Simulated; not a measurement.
# TiSi: magnetic states

This session on TiSi sets out to relax the cell, then find which magnetic order is lowest, then follow the energy without spin against volume.

Method: DFT PBE, scalar-relativistic, plane waves, PAW.

### 1 The starting structure

It takes space group F-43m (No. 216, cubic). The conventional cell has a = 5.367 Å, b = 5.367 Å, c = 5.367 Å, α = 90.00°, β = 90.00°, γ = 90.00°. Ti (site symmetry -43m) has 4 Si at 2.32 Å as nearest neighbours. Si (site symmetry -43m) has 4 Ti at 2.32 Å as nearest neighbours.

As a file:

```cif
data_structure
_symmetry_space_group_name_H-M 'F-43m'
_symmetry_Int_Tables_number 216
_cell_length_a 5.3667
_cell_length_b 5.3667
_cell_length_c 5.3667
_cell_angle_alpha 90.000
_cell_angle_beta 90.000
_cell_angle_gamma 90.000
_cell_volume 154.57
loop_
_atom_site_label
_atom_site_type_symbol
_atom_site_symmetry_multiplicity
_atom_site_Wyckoff_symbol
_atom_site_fract_x
_atom_site_fract_y
_atom_site_fract_z
_atom_site_occupancy
Ti1 Ti 4 a 0.00000 0.00000 0.00000 1
Si1 Si 4 d 0.25000 0.25000 0.75000 1
```

This is a hypothetical structure, made by putting the elements on a prototype's sites.

### 2 A first look at the start

The input, input.yaml:

```yaml
crystal:
  lattice:
    - [0.0, 2.6833419606, 2.6833419606]
    - [2.6833419606, 0.0, 2.6833419606]
    - [2.6833419606, 2.6833419606, 0.0]
  atoms:
    - { symbol: Ti, position: [0.0, 0.0, 0.0], spin: 1.0 }
    - { symbol: Si, position: [0.25, 0.25, 0.25] }
basis:
  ecutwfc: 420
kpoints:
  mp_grid: { grid: [6, 6, 6] }
hamiltonian:
  xc: pbe
scf:
  occupations: { method: gaussian, width: 0.1 }
  lower_state_search: "off"
output:
  forces: true
  stress: true
  eigenvalues: true
  populations: true
magnetization:
  spin_polarized: true
```

The run is started by

```
$ dft run input.yaml --threads 1 --pin off --max-ram 2560MiB --backend cpu --events-out ev --progress --plain --runs-dir out
```

The log of the run, shortened:

```text
Warning: RAYON_NUM_THREADS=1 ignored (pool sized by the plan → 1); use --threads N
[...]
Pseudopotentials: kind: paw
Pseudopotential: Ti, paw, valence charge 12, recommended cutoff 420 eV (normal), Ti.paw
Pseudopotential: Si, paw, valence charge 4, recommended cutoff 420 eV (normal), Si.paw
Functional definition: PBE
[...]
Crystal: 2 atoms, lattice volume = 38.642 Å³
Basis set: ecut = 420 eV, 749 PW (Γ), exchange–correlation on 54×54×54 points (8 copies of the dense FFT grid, shifted against one another)
Bands: 13, of which v1, the nominal top of the filled ones, is band 8 counted from 1 (7 counted from 0)
Symmetry: 24 space group operations
Space group: F-43m (ITA 216), of the structure as read, at distance tolerance 3.4e-5 Å
Magnetic group: BNS 216.74 (UNI 1576), of the structure as read, at distance tolerance 3.4e-5 Å
k-points: 16 of 216 (time reversal used)
[...]
WARN: the starting moments were not kept: the SCF closed with an absolute magnetisation of 5.1e-6 μB, where they sum to 1 μB in size (1 site). That is at most 0.1 of that sum. Measured as dr2_m measures the in/out step, that magnetisation stands 4.9e-12 eV from none, at or under the [...]
Free energy (F): -3133.749503 eV
[...]
E sigma→0 (E₀):  -3133.748524 eV
Entropy (-TS):   -0.001959 eV (-0.979 meV/atom)
Fermi energy:    8.300419 eV
[...]
--- Forces (eV/Å), atoms counted from 1 ---
  atom   1  Ti     0.00000000    -0.00000000    -0.00000000
  atom   2  Si     0.00000000    -0.00000000     0.00000000
[...]
--- Stress (GPa, compression-positive) ---
       20.264143      -0.000000      -0.000000
        0.000000      20.264143       0.000000
       -0.000000       0.000000      20.264143
  P = ⅓ Tr σ = 20.2641 GPa (202.641 kbar)
--- Band table (eV; the first three rows and the last of 32) ---
  k-point 0 ↑: bands = ["-48.0501", "-24.3619", "-24.3619", "-24.3619", "-0.4177", "7.0805", "7.0805", "7.0805", "9.5363", "9.5363", "15.3760", "15.7828", "15.7828"]
[...]
--- Löwdin populations: 2 sites ---
  site symbol       q [e]    m [muB]
     0     Ti     11.3861    -0.0000
     1     Si      4.5449     0.0000
  spilling = 0.004307 (of n_electrons = 16.000000)
```

Run time: 2 s. Hardware: 1 thread of Intel Xeon 6975P-C (Granite Rapids), shared host; peak memory 0.35 GiB.

By site:

```
atom  Löwdin electrons
 Ti1             11.39
 Si2              4.54
```

Read-out: pressure 20.3 GPa, largest force 0.00 eV/Å, gap on this mesh none (metal). With stress or forces this large, a rough relaxation on a coarse mesh goes ahead of the careful one.

### 3 A loose first relaxation

The input, input.yaml:

```yaml
crystal:
  lattice:
    - [0.0, 2.6833419606, 2.6833419606]
    - [2.6833419606, 0.0, 2.6833419606]
    - [2.6833419606, 2.6833419606, 0.0]
  atoms:
    - { symbol: Ti, position: [0.0, 0.0, 0.0] }
    - { symbol: Si, position: [0.25, 0.25, 0.25] }
basis:
  ecutwfc: 420
kpoints:
  mp_grid: { grid: [6, 6, 6] }
hamiltonian:
  xc: pbe
scf:
  occupations: { method: gaussian, width: 0.1 }
output:
  forces: true
  stress: true
  eigenvalues: true
relax:
  adjacent_minimum: "off"
  f_tol: 0.05
  max_steps: 80
  cell: { stress_tol: 0.5 }
```

The run is started by

```
$ dft run input.yaml --threads 1 --pin off --max-ram 2560MiB --backend cpu --events-out ev --progress --plain --runs-dir out
```

The log of the run:

```text
Warning: RAYON_NUM_THREADS=1 ignored (pool sized by the plan → 1); use --threads N
Engine: dft, x86_64-unknown-linux-gnu
Pseudopotentials: kind: paw
Pseudopotential: Ti, paw, valence charge 12, recommended cutoff 420 eV (normal), Ti.paw
Pseudopotential: Si, paw, valence charge 4, recommended cutoff 420 eV (normal), Si.paw
Functional definition: PBE
  parameter kappa = 0.804
  parameter beta = 0.06672455060314922
  exchange = pbe_x(kappa = kappa, mu = beta*pi^2/3)
  correlation = pbe_c(beta = beta)
Crystal: 2 atoms, lattice volume = 38.642 Å³
Basis set: ecut = 420 eV, 749 PW (Γ), exchange–correlation on 54×54×54 points (8 copies of the dense FFT grid, shifted against one another)
Bands: 12, of which v1, the nominal top of the filled ones, is band 8 counted from 1 (7 counted from 0)
Symmetry: 24 space group operations
Space group: F-43m (ITA 216), of the structure as read, at distance tolerance 3.4e-5 Å
k-points: 16 of 216 (time reversal used)
Non-local potential: Ti, projectors of the file, l = 0: 3, l = 1: 2, l = 2: 3, l = 3: 1
Non-local potential: Si, projectors of the file, l = 0: 2, l = 1: 2, l = 2: 2
PAW form: soft (Blöchl's): semilocal exchange-correlation on the pseudo side does not see the compensation charge
PAW one-centre angular grid: Ti, 590 points (default); XC on 64 Gauss nodes
PAW one-centre angular grid: Si, 110 points (default); XC on 64 Gauss nodes
Initial density: superposition of atomic densities (neutral atoms: chi_scale 0, normalization atom), corrected by the library's trained network
Initial wavefunctions: pseudopotential atomic-orbital guess
Functional: x = pbe(κ = 0.804, μ = 0.2195149727645171), c = pbe(β = 0.06672455060314922)
SCF iter   1: F=—  HF=-3133.749201 eV  |F-HF|=—  |Δ(HF+E_count)|=         —  Δρ=3.62e-3  dr2=6.49e-3  ethr=1.77e-3  ⟨swp⟩=5.2  Hψ=1129  notcnv=0
preconditioner: auto → none  [insulator: Δε(μ)=0.191 eV  Ē_g=5.057 eV  σ=0.100 eV  W_gap=0.53  n_scr=14 (ndim 8)  ℏωp=16.9 eV  f_vac=0.000  D(μ)=0.41/eV (n_scr^D=0)  ε∞_Penn≈12.2]
SCF iter   2: F=—  HF=-3133.749162 eV  |F-HF|=—  |Δ(HF+E_count)|=   3.86e-5  Δρ=1.59e-3  dr2=9.71e-4  ethr=4.06e-5  ⟨swp⟩=1.2  Hψ=330  notcnv=0
SCF iter   3: F=—  HF=-3133.749481 eV  |F-HF|=—  |Δ(HF+E_count)|=   3.19e-4  Δρ=2.73e-4  dr2=1.67e-5  ethr=6.07e-6  ⟨swp⟩=2.1  Hψ=244  notcnv=0
SCF iter   4: F=—  HF=-3133.749503 eV  |F-HF|=—  |Δ(HF+E_count)|=   2.15e-5  Δρ=2.93e-5  dr2=1.61e-7  ethr=1.04e-7  ⟨swp⟩=2.0  Hψ=256  notcnv=0
iter 5 did not close the SCF: its close was put off for the readings that it lacked (scf_convergence_deferred on its scf_iter line)
SCF iter   5: F=-3133.749503 eV  HF=-3133.749503 eV  |F-HF|=7.89e-10  |Δ(HF+E_count)|=   2.69e-7  Δρ=5.04e-6  dr2=8.13e-9  ethr=1.01e-9  ⟨swp⟩=2.2  Hψ=274  notcnv=0
SCF iter   6: F=-3133.749503 eV  HF=-3133.749503 eV  |F-HF|=3.50e-11  |Δ(HF+E_count)|=   3.05e-9  Δρ=3.46e-7  dr2=6.77e-11  ethr=5.08e-11  ⟨swp⟩=1.9  Hψ=585  notcnv=0
SCF 1 converged in 6 iterations: F = -3133.749503 eV  dr2 = 6.77e-11
relax step   1: F+E_penalty+E_count = -3133.74950297 eV  Δ(F+E_penalty+E_count) = +0.000e0 eV  max|allowed force component| = 3.701e-17 eV/Å  Δτ_max = 0.0000 Å  P = +20.264 GPa  Ω = 38.642 Å³  (6 SCF iters, dr2 threshold 1.00e-7 eV, accepted)
Crystal: 2 atoms, lattice volume = 44.645 Å³
Basis set: ecut = 420 eV, 893 PW (Γ), exchange–correlation on 54×54×54 points (8 copies of the dense FFT grid, shifted against one another)
Initial density: handed on by an earlier stage of this run
Initial wavefunctions: those handed on with the density
iter 1 solved again at ethr=1.10e-4 eV; its pass at ethr=3.10e-3 eV (dr2=1.77e-2 eV) is discarded
SCF iter   1: F=—  HF=-3134.211858 eV  |F-HF|=—  |Δ(HF+E_count)|=         —  Δρ=5.19e-3  dr2=1.67e-2  ethr=1.10e-4  ⟨swp⟩=1.0  Hψ=1384  notcnv=0
preconditioner: auto → none  [insulator: Δε(μ)=0.154 eV  Ē_g=4.580 eV  σ=0.100 eV  W_gap=0.58  n_scr=14 (ndim 8)  ℏωp=15.7 eV  f_vac=0.000  D(μ)=0.59/eV (n_scr^D=0)  ε∞_Penn≈12.8]
SCF iter   2: F=—  HF=-3134.210320 eV  |F-HF|=—  |Δ(HF+E_count)|=   1.54e-3  Δρ=2.02e-3  dr2=2.09e-3  ethr=1.04e-4  ⟨swp⟩=2.2  Hψ=258  notcnv=0
SCF iter   3: F=—  HF=-3134.210469 eV  |F-HF|=—  |Δ(HF+E_count)|=   1.48e-4  Δρ=3.09e-4  dr2=2.60e-5  ethr=1.31e-5  ⟨swp⟩=2.2  Hψ=234  notcnv=0
SCF iter   4: F=—  HF=-3134.210503 eV  |F-HF|=—  |Δ(HF+E_count)|=   3.47e-5  Δρ=3.59e-5  dr2=3.98e-7  ethr=1.62e-7  ⟨swp⟩=2.0  Hψ=257  notcnv=0
iter 5 did not close the SCF: its close was put off for the readings that it lacked (scf_convergence_deferred on its scf_iter line)
SCF iter   5: F=-3134.210504 eV  HF=-3134.210504 eV  |F-HF|=6.42e-10  |Δ(HF+E_count)|=   2.46e-7  Δρ=3.37e-6  dr2=2.77e-9  ethr=2.49e-9  ⟨swp⟩=2.8  Hψ=313  notcnv=0
SCF iter   6: F=-3134.210504 eV  HF=-3134.210504 eV  |F-HF|=8.19e-12  |Δ(HF+E_count)|=  5.14e-10  Δρ=3.94e-7  dr2=4.65e-11  ethr=1.73e-11  ⟨swp⟩=1.6  Hψ=545  notcnv=0
SCF 2 converged in 6 iterations: F = -3134.210504 eV  dr2 = 4.65e-11
relax step   2: F+E_penalty+E_count = -3134.21050358 eV  Δ(F+E_penalty+E_count) = -4.610e-1 eV  max|allowed force component| = 1.018e-16 eV/Å  Δτ_max = 0.0000 Å  P = +5.746 GPa  Ω = 44.645 Å³  energy of the carried Pulay correction = -7.203e-4 eV  (6 SCF iters, dr2 threshold 2.00e-7 eV, accepted)
Crystal: 2 atoms, lattice volume = 47.563 Å³
Basis set: ecut = 420 eV, 941 PW (Γ), exchange–correlation on 54×54×54 points (8 copies of the dense FFT grid, shifted against one another)
iter 1 solved again at ethr=7.43e-6 eV; its pass at ethr=3.10e-3 eV (dr2=1.19e-3 eV) is discarded
SCF iter   1: F=—  HF=-3134.270413 eV  |F-HF|=—  |Δ(HF+E_count)|=         —  Δρ=1.53e-3  dr2=1.19e-3  ethr=7.43e-6  ⟨swp⟩=1.2  Hψ=1489  notcnv=0
preconditioner: auto → none  [insulator: Δε(μ)=0.119 eV  Ē_g=4.353 eV  σ=0.100 eV  W_gap=0.60  n_scr=14 (ndim 8)  ℏωp=15.2 eV  f_vac=0.000  D(μ)=0.51/eV (n_scr^D=0)  ε∞_Penn≈13.2]
SCF iter   2: F=—  HF=-3134.270323 eV  |F-HF|=—  |Δ(HF+E_count)|=   9.03e-5  Δρ=7.23e-4  dr2=2.00e-4  ethr=7.42e-6  ⟨swp⟩=1.9  Hψ=249  notcnv=0
SCF iter   3: F=—  HF=-3134.270375 eV  |F-HF|=—  |Δ(HF+E_count)|=   5.19e-5  Δρ=1.01e-4  dr2=3.19e-6  ethr=1.25e-6  ⟨swp⟩=2.2  Hψ=242  notcnv=0
iter 4 did not close the SCF: its close was put off for the readings that it lacked (scf_convergence_deferred on its scf_iter line)
SCF iter   4: F=-3134.270377 eV  HF=-3134.270377 eV  |F-HF|=8.10e-9  |Δ(HF+E_count)|=   2.60e-6  Δρ=1.20e-5  dr2=4.08e-8  ethr=1.99e-8  ⟨swp⟩=2.0  Hψ=256  notcnv=0
iter 5 did not close the SCF: its close was put off for the readings that it lacked (scf_convergence_deferred on its scf_iter line)
SCF iter   5: F=-3134.270377 eV  HF=-3134.270377 eV  |F-HF|=1.22e-9  |Δ(HF+E_count)|=   3.11e-8  Δρ=3.12e-6  dr2=1.91e-9  ethr=2.55e-10  ⟨swp⟩=2.9  Hψ=335  notcnv=0
SCF iter   6: F=-3134.270377 eV  HF=-3134.270377 eV  |F-HF|=1.77e-11  |Δ(HF+E_count)|=   1.56e-9  Δρ=2.51e-7  dr2=1.87e-11  ethr=1.19e-11  ⟨swp⟩=1.3  Hψ=521  notcnv=0
SCF 3 converged in 6 iterations: F = -3134.270377 eV  dr2 = 1.87e-11
relax step   3: F+E_penalty+E_count = -3134.27037745 eV  Δ(F+E_penalty+E_count) = -5.987e-2 eV  max|allowed force component| = 8.558e-17 eV/Å  Δτ_max = 0.0000 Å  P = +1.050 GPa  Ω = 47.563 Å³  energy of the carried Pulay correction = -1.035e-3 eV  (6 SCF iters, dr2 threshold 2.00e-7 eV, accepted)
Crystal: 2 atoms, lattice volume = 48.268 Å³
iter 1 solved again at ethr=5.53e-7 eV; its pass at ethr=3.10e-3 eV (dr2=8.85e-5 eV) is discarded
SCF iter   1: F=—  HF=-3134.272748 eV  |F-HF|=—  |Δ(HF+E_count)|=         —  Δρ=3.85e-4  dr2=8.29e-5  ethr=5.53e-7  ⟨swp⟩=2.2  Hψ=1354  notcnv=0
preconditioner: auto → none  [insulator: Δε(μ)=0.150 eV  Ē_g=4.308 eV  σ=0.100 eV  W_gap=0.71  n_scr=14 (ndim 8)  ℏωp=15.1 eV  f_vac=0.000  D(μ)=0.45/eV (n_scr^D=0)  ε∞_Penn≈13.3]
SCF iter   2: F=—  HF=-3134.272750 eV  |F-HF|=—  |Δ(HF+E_count)|=   2.40e-6  Δρ=1.72e-4  dr2=1.16e-5  ethr=5.18e-7  ⟨swp⟩=2.1  Hψ=231  notcnv=0
SCF iter   3: F=—  HF=-3134.272752 eV  |F-HF|=—  |Δ(HF+E_count)|=   1.33e-6  Δρ=2.86e-5  dr2=2.35e-7  ethr=7.22e-8  ⟨swp⟩=2.0  Hψ=255  notcnv=0
iter 4 did not close the SCF: its close was put off for the readings that it lacked (scf_convergence_deferred on its scf_iter line)
SCF iter   4: F=-3134.272752 eV  HF=-3134.272752 eV  |F-HF|=2.07e-9  |Δ(HF+E_count)|=   1.71e-7  Δρ=2.89e-6  dr2=3.44e-9  ethr=1.47e-9  ⟨swp⟩=2.1  Hψ=261  notcnv=0
iter 5 did not close the SCF: its close was put off for the readings that it lacked (scf_convergence_deferred on its scf_iter line)
SCF iter   5: F=-3134.272752 eV  HF=-3134.272752 eV  |F-HF|=6.64e-11  |Δ(HF+E_count)|=  5.86e-10  Δρ=8.78e-7  dr2=1.62e-10  ethr=2.15e-11  ⟨swp⟩=2.8  Hψ=320  notcnv=0
SCF iter   6: F=-3134.272752 eV  HF=-3134.272752 eV  |F-HF|=9.09e-13  |Δ(HF+E_count)|=  9.28e-11  Δρ=1.18e-7  dr2=3.84e-12  ethr=1.01e-12  ⟨swp⟩=1.1  Hψ=504  notcnv=0
SCF 4 converged in 6 iterations: F = -3134.272752 eV  dr2 = 3.84e-12
relax step   4: F+E_penalty+E_count = -3134.27275197 eV  Δ(F+E_penalty+E_count) = -2.375e-3 eV  max|allowed force component| = 1.272e-16 eV/Å  Δτ_max = 0.0000 Å  P = +0.072 GPa  Ω = 48.268 Å³  energy of the carried Pulay correction = -1.107e-3 eV  (6 SCF iters, dr2 threshold 2.00e-7 eV, accepted)
Basis set: ecut = 420 eV, 941 PW (Γ), exchange–correlation on 60×60×60 points (8 copies of the dense FFT grid, shifted against one another)
Initial wavefunctions: pseudopotential atomic-orbital guess (no wavefunctions were taken with the density)
iter 1 solved again at ethr=1.12e-7 eV; its pass at ethr=3.10e-3 eV (dr2=1.80e-5 eV) is discarded
SCF iter   1: F=—  HF=-3134.277657 eV  |F-HF|=—  |Δ(HF+E_count)|=         —  Δρ=4.67e-4  dr2=5.59e-6  ethr=1.12e-7  ⟨swp⟩=3.0  Hψ=1620  notcnv=0
preconditioner: auto → none  [insulator: Δε(μ)=0.153 eV  Ē_g=4.309 eV  σ=0.100 eV  W_gap=0.72  n_scr=14 (ndim 8)  ℏωp=15.1 eV  f_vac=0.000  D(μ)=0.44/eV (n_scr^D=0)  ε∞_Penn≈13.3]
SCF iter   2: F=—  HF=-3134.278071 eV  |F-HF|=—  |Δ(HF+E_count)|=   4.14e-4  Δρ=2.32e-4  dr2=1.73e-6  ethr=3.49e-8  ⟨swp⟩=2.0  Hψ=321  notcnv=0
SCF iter   3: F=—  HF=-3134.278206 eV  |F-HF|=—  |Δ(HF+E_count)|=   1.35e-4  Δρ=2.39e-5  dr2=9.52e-8  ethr=1.08e-8  ⟨swp⟩=2.0  Hψ=320  notcnv=0
SCF iter   4: F=—  HF=-3134.278207 eV  |F-HF|=—  |Δ(HF+E_count)|=   1.17e-6  Δρ=3.85e-6  dr2=5.06e-9  ethr=5.95e-10  ⟨swp⟩=3.0  Hψ=329  notcnv=0
iter 5 did not close the SCF: its close was put off for the readings that it lacked (scf_convergence_deferred on its scf_iter line)
SCF iter   5: F=-3134.278207 eV  HF=-3134.278207 eV  |F-HF|=8.19e-12  |Δ(HF+E_count)|=   1.85e-8  Δρ=2.02e-7  dr2=1.28e-11  ethr=3.16e-11  ⟨swp⟩=2.0  Hψ=247  notcnv=0
SCF iter   6: F=-3134.278207 eV  HF=-3134.278207 eV  |F-HF|=1.36e-12  |Δ(HF+E_count)|=  1.68e-11  Δρ=3.79e-8  dr2=8.27e-13  ethr=1.00e-12  ⟨swp⟩=2.0  Hψ=565  notcnv=0
SCF 5 converged in 6 iterations: F = -3134.278207 eV  dr2 = 8.27e-13
relax step   5: F+E_penalty+E_count = -3134.27820670 eV  Δ(F+E_penalty+E_count) = -5.455e-3 eV  max|allowed force component| = 1.203e-16 eV/Å  Δτ_max = 0.0000 Å  P = +0.317 GPa  Ω = 48.268 Å³  stress off target by 3.17e-1 GPa  SCF on the basis re-selected at this cell (its energy is not comparable with the rows above)  (6 SCF iters)
basis re-selected at this cell: Δ(F+E_penalty+E_count) = -5.455e-3 eV, ΔP = +0.245 GPa vs the last step (what re-selecting the basis moved, of the pressure what is left beyond the Pulay correction that the steps carried, after the strain that the cell walked since its last selection, with what the two solves' SCF thresholds leave and, on support functions, any second-order correction that the steps lacked; it is no measure of the basis error at this ecutwfc). The dense FFT grid was sized anew with the basis: this SCF ran on 30×30×30 points, the steps before it on 27×27×27, so part of this shift can come from that change (see relax.cell in the input reference). This SCF's stress stands 3.17e-1 GPa from its target on what of the cell is left free (relax.cell.stress_tol is 5.00e-1 GPa) and its largest allowed force component is 1.20e-16 eV/Å (relax.f_tol is 5.00e-2 eV/Å): within both
SCF converged after 6 iterations
Free energy (F): -3134.278207 eV
Harris-Foulkes:  -3134.278207 eV  (|F-HF|=1.36e-12)
Internal energy: -3134.276002 eV  (E = F + TS)
E sigma→0 (E₀):  -3134.277104 eV
Entropy (-TS):   -0.002204 eV (-1.102 meV/atom)
Fermi energy:    5.991210 eV
--- Per-component energies (eV) ---
  E_band       = -237.414426
  E_kinetic    = 309.278284
  E_local      = -1274.023733  (includes V_loc(G=0)·N_el)
  E_nonlocal   = 36.105131
  E_hartree    = 515.252668
  E_xc         = -150.774272
  E_vxc        = -166.020629  (∫ρ·V_xc dr)
  E_paw        = -1560.393744  (= ΣΔE_a)
  E_vpaw       = -173.258917  (= ΣTr[D̂ρ^β])
  E_aug_tail   = 0.000105  (compensation charges beyond the density's cutoff)
  E_ewald      = -1009.720441
  E_smearing   = -0.002204  (= −TS)
  E_closure    = -0.000000  (closes the sum)
  Σ components = -3134.278207   (vs F -3134.278207, Δ=0.00e0)
--- Forces (eV/Å), atoms counted from 1 ---
  atom   1  Ti    -0.00000000    -0.00000000    -0.00000000
  atom   2  Si    -0.00000000    -0.00000000    -0.00000000
  max |Σ_I F_I| component: 4.02e-16 eV/Å
--- Stress (GPa, compression-positive) ---
        0.316651      -0.000000      -0.000000
       -0.000000       0.316651       0.000000
       -0.000000       0.000000       0.316651
  P = ⅓ Tr σ = 0.3167 GPa (3.167 kbar)
--- Band table (eV; the first three rows and the last of 16) ---
  k-point 0: bands = ["-50.9444", "-27.1986", "-27.1986", "-27.1986", "-1.9604", "4.9787", "4.9787", "4.9787", "7.0156", "7.0156", "11.6127", "12.0983"]
  k-point 1: bands = ["-50.9441", "-27.2038", "-27.1994", "-27.1994", "-1.6704", "4.6153", "5.0752", "5.0752", "6.9686", "6.9686", "10.1380", "11.5392"]
  k-point 2: bands = ["-50.9435", "-27.2143", "-27.2010", "-27.2010", "-0.9582", "3.8620", "5.2135", "5.2135", "7.0581", "7.0581", "8.1904", "10.6055"]
  k-point 15: bands = ["-50.9427", "-27.2164", "-27.2093", "-27.2065", "0.0474", "3.7745", "5.0985", "5.7843", "6.1087", "7.0336", "7.5689", "8.1144"]
--- Relaxed structure (4 steps of the walk, 4 accepted, 1 SCFs on fresh bases) ---
  F+E_penalty+E_count = -3134.27820670 eV   max|allowed force component| = 1.203e-16 eV/Å   (the final SCF, on the basis selected at the relaxed cell)
  cell:  # Å, volume = 48.2685 Å³
    - [2.3438711351319713e-33, 2.88986700359343, 2.88986700359343]
    - [2.88986700359343, 4.127251346645429e-33, 2.88986700359343]
    - [2.88986700359343, 2.88986700359343, 2.5476860164477968e-34]
  atoms:
    - { symbol: Ti, position: [-9.689430058110829e-34, 1.0407165617970889e-33, 8.014713751770687e-34] }
    - { symbol: Si, position: [0.25, 0.25, 0.25] }
```

Run time: 4.3 s. Hardware: 1 thread of Intel Xeon 6975P-C (Granite Rapids), shared host; peak memory 0.38 GiB.

Relaxation path:

| step | E - E(step 1) (eV/cell) | largest force component (eV/Å) | pressure (GPa) | volume (Å³) |
| --- | --- | --- | --- | --- |
| 1 | 0.0000 | 0.0000 | 20.26 | 38.64 |
| 2 | -0.4610 | 0.0000 | 5.75 | 44.64 |
| 3 | -0.5209 | 0.0000 | 1.05 | 47.56 |
| 4 | -0.5232 | 0.0000 | 0.07 | 48.27 |
| 5 | -0.5287 | 0.0000 | 0.32 | 48.27 |

Step 1 is the start. Step 5 repeats the geometry before it on a plane-wave basis chosen anew for that cell, so its energy need not be comparable with the rows above.

Lengths and angles in the start's conventional setting:

|  | before | after | change |
| --- | --- | --- | --- |
| a (Å) | 5.367 | 5.780 | +7.7 % |
| b (Å) | 5.367 | 5.780 | +7.7 % |
| c (Å) | 5.367 | 5.780 | +7.7 % |
| volume (Å³/atom) | 19.32 | 24.13 | +24.9 % |
| shortest distance (Å) | 2.324 | 2.503 | +7.7 % |
| space group (0.01 Å) | F-43m | F-43m | same |

The run keeps the 24 symmetry operations of the start, so it could not have lowered the symmetry.

(Continued in part 2 of 2.)
